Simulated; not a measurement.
# TlCuO2: the cost of one run

Computed with an electronic-structure code (plane waves, PAW, unless a step's input says otherwise).

2 further runs of the same task are left out: 2 that didn't finish.

### Step 1. The system as given

Symmetry: P3m1, No. 156, trigonal system. The conventional cell has a = 3.449 Å, b = 3.449 Å, c = 5.647 Å, α = 90.00°, β = 90.00°, γ = 120.00°. Around Cu (site symmetry 3m) lie 4 O at 2.02 to 2.04 Å. Around Tl (site symmetry 3m) lie 4 O at 2.23 to 2.26 Å. O (site symmetry 3m) is surrounded by 1 Cu at 2.04 Å and 3 Tl at 2.23 Å. O (site symmetry 3m) is surrounded by 3 Cu at 2.02 Å and 1 Tl at 2.26 Å.

Coordinates:

```cif
data_structure
_symmetry_space_group_name_H-M 'P 1'
_symmetry_Int_Tables_number 1
_cell_length_a 3.4495
_cell_length_b 3.4495
_cell_length_c 5.6468
_cell_angle_alpha 90.000
_cell_angle_beta 90.000
_cell_angle_gamma 120.000
_cell_volume 58.19
loop_
_atom_site_label
_atom_site_type_symbol
_atom_site_fract_x
_atom_site_fract_y
_atom_site_fract_z
_atom_site_occupancy
Cu1 Cu 0.33333 0.66667 0.97863 1
Tl1 Tl 0.66667 0.33333 0.51634 1
O1 O 0.33333 0.66667 0.33934 1
O2 O 0.66667 0.33333 0.91569 1
```

Cell and atoms come from an earlier r2SCAN relaxation. No spin polarisation is used; should the compound be magnetic, its bands and low-energy spectrum would differ. No run includes spin-orbit coupling, which matters for Tl.

### Step 2. PBE, anion s p, 6×6×4

The input, input.yaml:

```yaml
crystal:
  lattice:
    - [3.4494866904, 0.0, 0.0]
    - [-1.7247433452, 2.9873431039, 0.0]
    - [0.0, 0.0, 5.6468050436]
  atoms:
    - { symbol: Cu, position: [0.3333333333, 0.6666666667, -0.021367638] }
    - { symbol: Tl, position: [0.6666666667, 0.3333333333, 0.5163361986] }
    - { symbol: O, position: [0.3333333333, 0.6666666667, 0.3393429588] }
    - { symbol: O, position: [0.6666666667, 0.3333333333, 0.9156884806] }
kpoints:
  mp_grid: { grid: [6, 6, 4] }
  band_path:
    path:
      - [[0.0, 0.0, 0.0], [0.5, 1.518156800393e-16, -2.170625573624e-18], [0.3333333333333, 0.3333333333333, -2.170625573614e-18], [0.0, 0.0, 0.0], [-5.907279811296e-35, 4.376370413245e-35, 0.5], [0.5, 1.518156800393e-16, 0.5], [0.3333333333333, 0.3333333333333, 0.5], [-5.907279811296e-35, 4.376370413245e-35, 0.5]]
      - [[0.5, 1.518156800393e-16, 0.5], [0.5, 1.518156800393e-16, -2.170625573624e-18]]
      - [[0.3333333333333, 0.3333333333333, 0.5], [0.3333333333333, 0.3333333333333, -2.170625573614e-18]]
    npoints: 10
hamiltonian:
  xc: pbe
scf:
  occupations: { method: fermi_dirac, width: 0.02 }
  n_extra_bands: 6
output:
  forces: false
  stress: false
  eigenvalues: true
  wannier:
    kmesh: [6, 6, 4]
    projections: [{ species: O, l: s, shell: 2 }, { species: O, l: p, shell: 2 }]
    minimise: true
    write_hr: true
    conv_tol: 1.0e-08
    max_iter: 3000
```

Run with:

```sh
> dft run input.yaml --threads 4 --pin off --max-ram 3686MiB --backend cpu --events-out ev --progress --plain --runs-dir out
```

What time and memory should one allow on 4 threads of Intel Xeon Platinum 8488C (Sapphire Rapids), shared host?

About 3.1 s, with a peak of 0.47 GiB.
